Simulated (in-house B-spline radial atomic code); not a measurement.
# Md¹³⁺: excited configurations in jj coupling

How much energy does it take to promote electrons of Md¹³⁺ to other shells? Each configuration is solved by itself and compared with the reference.

The numbers are computed with in-house B-spline radial atomic code version 1 (Dirac-Hartree-Fock, average of configuration, Fermi nucleus, basis-set limit), except any that are marked as measured or tabulated.

### Step 1. Starting point

| Item | Value |
| --- | --- |
| element | mendelevium (Z = 101) |
| charge | +13 |
| electrons | 88 |
| configuration | 1s2 2s2 2p6 3s2 3p6 3d10 4s2 4p6 4d10 4f14 5s2 5p6 5d10 5f-6 6s2 6p-2 |
| Hamiltonian | Dirac-Coulomb |
| nucleus | Fermi, rms radius 5.892 fm |

In configurations, a minus sign after the shell means j = l − 1/2 and a plus sign j = l + 1/2; the count of electrons follows.

Settings of the run:

```ini
Z = 101
electrons = 88.0
configuration = 1s2 2s2 2p6 3s2 3p6 3d10 4s2 4p6 4d10 4f14 5s2 5p6 5d10 5f-6 6s2 6p-2
hamiltonian = dirac
method = hf
spin_polarised = False
nucleus = fermi
rms_radius = 5.892056891708521
mass_number = 258
atomic_mass = 258.098433634
speed_of_light = 137.035999084
```

From the earlier run of the reference: total energy -35746.051160 hartree. Levels, eight at most:

| orbital | occupation | energy (eV) | <r> (bohr) |
| --- | --- | --- | --- |
| 5s1/2 | 2 | -735.00 | 0.5567 |
| 5p1/2 | 2 | -650.59 | 0.5726 |
| 5p3/2 | 4 | -538.21 | 0.6463 |
| 5d3/2 | 4 | -414.11 | 0.6964 |
| 5d5/2 | 6 | -386.46 | 0.7165 |
| 6s1/2 | 2 | -281.35 | 1.094 |
| 6p1/2 | 2 | -251.55 | 1.154 |
| 5f5/2 | 6 | -244.61 | 0.8460 |

### Step 2. 1s2 2s2 2p6 3s2 3p6 3d10 4s2 4p6 4d10 4f14 5s2 5p6 5d-3 5d+6 5f-1 5f+5 6s2 6p-2 7f+1

Settings: those of step 1 with these lines changed.

```diff
@@ -2,3 +2,3 @@
 electrons = 88.0
-configuration = 1s2 2s2 2p6 3s2 3p6 3d10 4s2 4p6 4d10 4f14 5s2 5p6 5d10 5f-6 6s2 6p-2
+configuration = 1s2 2s2 2p6 3s2 3p6 3d10 4s2 4p6 4d10 4f14 5s2 5p6 5d-3 5d+6 5f-1 5f+5 6s2 6p-2 7f+1
 hamiltonian = dirac
```

Main fields of the result record, rounded:

```text
{
  "status": "converged",
  "iterations": 10,
  "energy [hartree]": {"total": -35733.582661, "kinetic": 46310.023329, "nuclear": -93781.6579005, "coulomb": 12278.7597911, "exact_exchange": -540.707880574},
  "breit [hartree]": {"gaunt": 59.3873, "retardation": -6.178024, "frequency_dependence": -1.578386},
  "qed [hartree]": {"self_energy": 51.57484, "uehling": -15.02756, "wichmann_kroll": 0.8807172},
  "recoil [hartree]": 0.04090832,
  "total_with_corrections [hartree]": -35644.4828637,
  "orbitals [hartree, bohr; first row names the columns]": [
    ["name", "occ", "eps", "<r>"],
    ["1s1/2", 2.0, -5400.1257, 0.011811],
    ["2s1/2", 2.0, -1062.0112, 0.04864],
    ["2p1/2", 2.0, -1027.0873, 0.038831],
    ["2p3/2", 4.0, -800.57076, 0.050332],
    ["3s1/2", 2.0, -286.69348, 0.12724],
    ["3p1/2", 2.0, -270.66416, 0.11889],
    ["3p3/2", 4.0, -216.74542, 0.13937],
    ["3d3/2", 4.0, -192.04422, 0.11968],
    ["3d5/2", 6.0, -181.89069, 0.12555],
    ["4s1/2", 2.0, -85.880888, 0.27422],
    ["4p1/2", 2.0, -78.380733, 0.27117],
    ["4p3/2", 4.0, -63.486311, 0.30892],
    ["4d3/2", 4.0, -51.714102, 0.30274],
    ["4d5/2", 6.0, -49.10435, 0.31326],
    ["4f5/2", 6.0, -33.580028, 0.29581],
    ["4f7/2", 8.0, -32.912002, 0.30084],
    ["5s1/2", 2.0, -27.759405, 0.55492],
    ["5p1/2", 2.0, -24.429401, 0.56861],
    ["5p3/2", 4.0, -20.575591, 0.64353],
    ["5d3/2", 3.0, -15.570288, 0.68862],
    ["5d5/2", 6.0, -15.121729, 0.71095],
    ["5f5/2", 1.0, -9.4632309, 0.83175],
    ["5f7/2", 5.0, -9.4488615, 0.8373],
    ["6s1/2", 2.0, -10.824818, 1.0779],
    ["6p1/2", 2.0, -9.6258322, 1.1394],
    ["7f7/2", 1.0, -3.1240424, 2.9861]
  ],
  "sum_r [bohr^k]": {"-1": 928.8542, "1": 35.87209, "2": 32.20542},
  "energy_minus_base [hartree]": 12.4684992,
  "energy_minus_base_with_corrections [hartree]": 12.4418967
}
```

Wall time 1.5 s (1 thread, shared host).

energy_minus_base is the energy less that of the reference run.

### Step 3. Run with 1s2 2s2 2p6 3s2 3p6 3d10 4s2 4p6 4d10 4f14 5s2 5p6 5d10 5f-2 5f+4 6s2 6p-2

Settings of the run:

```ini
Z = 101
electrons = 88.0
configuration = 1s2 2s2 2p6 3s2 3p6 3d10 4s2 4p6 4d10 4f14 5s2 5p6 5d10 5f-2 5f+4 6s2 6p-2
hamiltonian = dirac
method = hf
spin_polarised = False
nucleus = fermi
rms_radius = 5.892056891708521
mass_number = 258
atomic_mass = 258.098433634
speed_of_light = 137.035999084
```

Main fields:

```text
{
  "status": "converged",
  "iterations": 10,
  "energy [hartree]": {"total": -35745.3681264, "kinetic": 46322.0106656, "nuclear": -93873.1028586, "coulomb": 12348.3621891, "exact_exchange": -542.638122515},
  "breit [hartree]": {"gaunt": 59.4069, "retardation": -6.179978, "frequency_dependence": -1.577953},
  "qed [hartree]": {"self_energy": 51.57029, "uehling": -15.02648, "wichmann_kroll": 0.8806549},
  "recoil [hartree]": 0.0409042,
  "total_with_corrections [hartree]": -35656.2537856,
  "orbitals [hartree, bohr; first row names the columns]": [
    ["name", "occ", "eps", "<r>"],
    ["1s1/2", 2.0, -5399.2055, 0.011811],
    ["2s1/2", 2.0, -1061.0968, 0.048641],
    ["2p1/2", 2.0, -1026.1774, 0.038832],
    ["2p3/2", 4.0, -799.65308, 0.050333],
    ["3s1/2", 2.0, -285.82725, 0.12725],
    ["3p1/2", 2.0, -269.80506, 0.1189],
    ["3p3/2", 4.0, -215.8772, 0.13938],
    ["3d3/2", 4.0, -191.2019, 0.11968],
    ["3d5/2", 6.0, -181.0069, 0.12556],
    ["4s1/2", 2.0, -85.054071, 0.27427],
    ["4p1/2", 2.0, -77.568631, 0.27119],
    ["4p3/2", 4.0, -62.662976, 0.30902],
    ["4d3/2", 4.0, -50.922046, 0.30251],
    ["4d5/2", 6.0, -48.277491, 0.31341],
    ["4f5/2", 6.0, -32.785354, 0.29605],
    ["4f7/2", 8.0, -32.071843, 0.30114],
    ["5s1/2", 2.0, -27.046207, 0.55657],
    ["5p1/2", 2.0, -23.831124, 0.57127],
    ["5p3/2", 4.0, -19.874906, 0.64648],
    ["5d3/2", 4.0, -14.977547, 0.69445],
    ["5d5/2", 6.0, -14.408976, 0.71676],
    ["5f5/2", 2.0, -8.9402024, 0.84576],
    ["5f7/2", 4.0, -8.8262585, 0.85592],
    ["6s1/2", 2.0, -10.352673, 1.093],
    ["6p1/2", 2.0, -9.2016986, 1.1567]
  ],
  "sum_r [bohr^k]": {"-1": 929.7596, "1": 33.81921, "2": 23.24416},
  "energy_minus_base [hartree]": 0.683033711,
  "energy_minus_base_with_corrections [hartree]": 0.670974739
}
```

Run time: 1.4 s. Hardware: 1 thread, shared host.

### Step 4. 1s2 2s2 2p6 3s2 3p6 3d10 4s2 4p6 4d10 4f14 5s2 5p6 5d10 5f+6 6s2 6p-1 6p+1

Settings of the run:

```ini
Z = 101
electrons = 88.0
configuration = 1s2 2s2 2p6 3s2 3p6 3d10 4s2 4p6 4d10 4f14 5s2 5p6 5d10 5f+6 6s2 6p-1 6p+1
hamiltonian = dirac
method = hf
spin_polarised = False
nucleus = fermi
rms_radius = 5.892056891708521
mass_number = 258
atomic_mass = 258.098433634
speed_of_light = 137.035999084
```

Main fields:

```text
{
  "status": "converged",
  "iterations": 9,
  "energy [hartree]": {"total": -35744.2655812, "kinetic": 46317.2913494, "nuclear": -93860.2560905, "coulomb": 12341.752265, "exact_exchange": -543.053105194},
  "breit [hartree]": {"gaunt": 59.39253, "retardation": -6.180042, "frequency_dependence": -1.580151},
  "qed [hartree]": {"self_energy": 51.57028, "uehling": -15.02542, "wichmann_kroll": 0.8805825},
  "recoil [hartree]": 0.04092044,
  "total_with_corrections [hartree]": -35655.1668807,
  "orbitals [hartree, bohr; first row names the columns]": [
    ["name", "occ", "eps", "<r>"],
    ["1s1/2", 2.0, -5399.317, 0.011811],
    ["2s1/2", 2.0, -1061.191, 0.04864],
    ["2p1/2", 2.0, -1026.2647, 0.038832],
    ["2p3/2", 4.0, -799.74959, 0.050333],
    ["3s1/2", 2.0, -285.91591, 0.12725],
    ["3p1/2", 2.0, -269.87114, 0.1189],
    ["3p3/2", 4.0, -215.97668, 0.13938],
    ["3d3/2", 4.0, -191.25993, 0.11967],
    ["3d5/2", 6.0, -181.11603, 0.12556],
    ["4s1/2", 2.0, -85.138613, 0.27425],
    ["4p1/2", 2.0, -77.63465, 0.27124],
    ["4p3/2", 4.0, -62.752193, 0.30899],
    ["4d3/2", 4.0, -50.992227, 0.30246],
    ["4d5/2", 6.0, -48.367495, 0.31343],
    ["4f5/2", 6.0, -32.829151, 0.29614],
    ["4f7/2", 8.0, -32.18226, 0.30104],
    ["5s1/2", 2.0, -27.125112, 0.55635],
    ["5p1/2", 2.0, -23.830177, 0.57148],
    ["5p3/2", 4.0, -19.988944, 0.64603],
    ["5d3/2", 4.0, -14.900743, 0.69202],
    ["5d5/2", 6.0, -14.571017, 0.71665],
    ["5f7/2", 6.0, -8.9172138, 0.85371],
    ["6s1/2", 2.0, -10.380758, 1.0931],
    ["6p1/2", 1.0, -9.2533764, 1.1554],
    ["6p3/2", 1.0, -8.2302445, 1.2858]
  ],
  "sum_r [bohr^k]": {"-1": 929.6324, "1": 33.94171, "2": 23.57784},
  "energy_minus_base [hartree]": 1.78557891,
  "energy_minus_base_with_corrections [hartree]": 1.75787969
}
```

It took 1.3 s on 1 thread, shared host.

### Step 5. 1s2 2s2 2p6 3s2 3p6 3d10 4s2 4p6 4d10 4f14 5s2 5p6 5d10 5f-5 5f+1 6s2 6p-2

Settings of the run:

```ini
Z = 101
electrons = 88.0
configuration = 1s2 2s2 2p6 3s2 3p6 3d10 4s2 4p6 4d10 4f14 5s2 5p6 5d10 5f-5 5f+1 6s2 6p-2
hamiltonian = dirac
method = hf
spin_polarised = False
nucleus = fermi
rms_radius = 5.892056891708521
mass_number = 258
atomic_mass = 258.098433634
speed_of_light = 137.035999084
```

Main fields:

```text
{
  "status": "converged",
  "iterations": 10,
  "energy [hartree]": {"total": -35745.8350501, "kinetic": 46323.0521383, "nuclear": -93877.1298343, "coulomb": 12352.0449567, "exact_exchange": -543.802310817},
  "breit [hartree]": {"gaunt": 59.4167, "retardation": -6.179957, "frequency_dependence": -1.577796},
  "qed [hartree]": {"self_energy": 51.56892, "uehling": -15.02641, "wichmann_kroll": 0.880651},
  "recoil [hartree]": 0.0409032,
  "total_with_corrections [hartree]": -35656.7120383,
  "orbitals [hartree, bohr; first row names the columns]": [
    ["name", "occ", "eps", "<r>"],
    ["1s1/2", 2.0, -5399.1648, 0.011811],
    ["2s1/2", 2.0, -1061.0547, 0.048641],
    ["2p1/2", 2.0, -1026.136, 0.038832],
    ["2p3/2", 4.0, -799.61023, 0.050333],
    ["3s1/2", 2.0, -285.78844, 0.12725],
    ["3p1/2", 2.0, -269.78807, 0.11891],
    ["3p3/2", 4.0, -215.82569, 0.13938],
    ["3d3/2", 4.0, -191.2053, 0.1197],
    ["3d5/2", 6.0, -180.93772, 0.12555],
    ["4s1/2", 2.0, -85.021138, 0.27427],
    ["4p1/2", 2.0, -77.546077, 0.27118],
    ["4p3/2", 4.0, -62.627239, 0.30901],
    ["4d3/2", 4.0, -50.903593, 0.30257],
    ["4d5/2", 6.0, -48.236107, 0.31337],
    ["4f5/2", 6.0, -32.808355, 0.29589],
    ["4f7/2", 8.0, -31.998952, 0.3013],
    ["5s1/2", 2.0, -27.020931, 0.55669],
    ["5p1/2", 2.0, -23.89051, 0.57227],
    ["5p3/2", 4.0, -19.804057, 0.64632],
    ["5d3/2", 4.0, -15.159209, 0.6959],
    ["5d5/2", 6.0, -14.254756, 0.71657],
    ["5f5/2", 5.0, -8.9779659, 0.84562],
    ["5f7/2", 1.0, -8.7720682, 0.85785],
    ["6s1/2", 2.0, -10.343151, 1.0936],
    ["6p1/2", 2.0, -9.2340992, 1.1545]
  ],
  "sum_r [bohr^k]": {"-1": 929.7994, "1": 33.79346, "2": 23.19189},
  "energy_minus_base [hartree]": 0.216110051,
  "energy_minus_base_with_corrections [hartree]": 0.212722042
}
```

Wall time 1.3 s (1 thread, shared host).

### Step 6. Energies above the reference

| net move | configuration | energy above the reference (eV) | with Breit, QED, recoil (eV) | largest <r> (bohr) |
| --- | --- | --- | --- | --- |
| 5f5/2 → 5f7/2 | 1s2 2s2 2p6 3s2 3p6 3d10 4s2 4p6 4d10 4f14 5s2 5p6 5d10 5f-5 5f+1 6s2 6p-2 | 5.881 | 5.788 | 1.15 |
| 4×5f5/2 → 4×5f7/2 | 1s2 2s2 2p6 3s2 3p6 3d10 4s2 4p6 4d10 4f14 5s2 5p6 5d10 5f-2 5f+4 6s2 6p-2 | 18.586 | 18.258 | 1.16 |
| 6×5f5/2, 6p1/2 → 6×5f7/2, 6p3/2 | 1s2 2s2 2p6 3s2 3p6 3d10 4s2 4p6 4d10 4f14 5s2 5p6 5d10 5f+6 6s2 6p-1 6p+1 | 48.588 | 47.834 | 1.29 |
| 5d3/2, 5×5f5/2 → 5×5f7/2, 7f7/2 | 1s2 2s2 2p6 3s2 3p6 3d10 4s2 4p6 4d10 4f14 5s2 5p6 5d-3 5d+6 5f-1 5f+5 6s2 6p-2 7f+1 | 339.29 | 338.56 | 2.99 |

**Reading.** The energies run from 5.881 eV (5f5/2 → 5f7/2) to 339.29 eV (5d3/2, 5×5f5/2 → 5×5f7/2, 7f7/2). Koopmans' estimate of the ionisation threshold is 244.61 eV; 1 configuration exceeds it by over 2 % and could autoionise. Two partly filled shells share a symmetry and can mix in the average, which may lower the energy, for: 5d3/2, 5×5f5/2 → 5×5f7/2, 7f7/2. These are averages over configurations, without correlation, not spectroscopic levels.
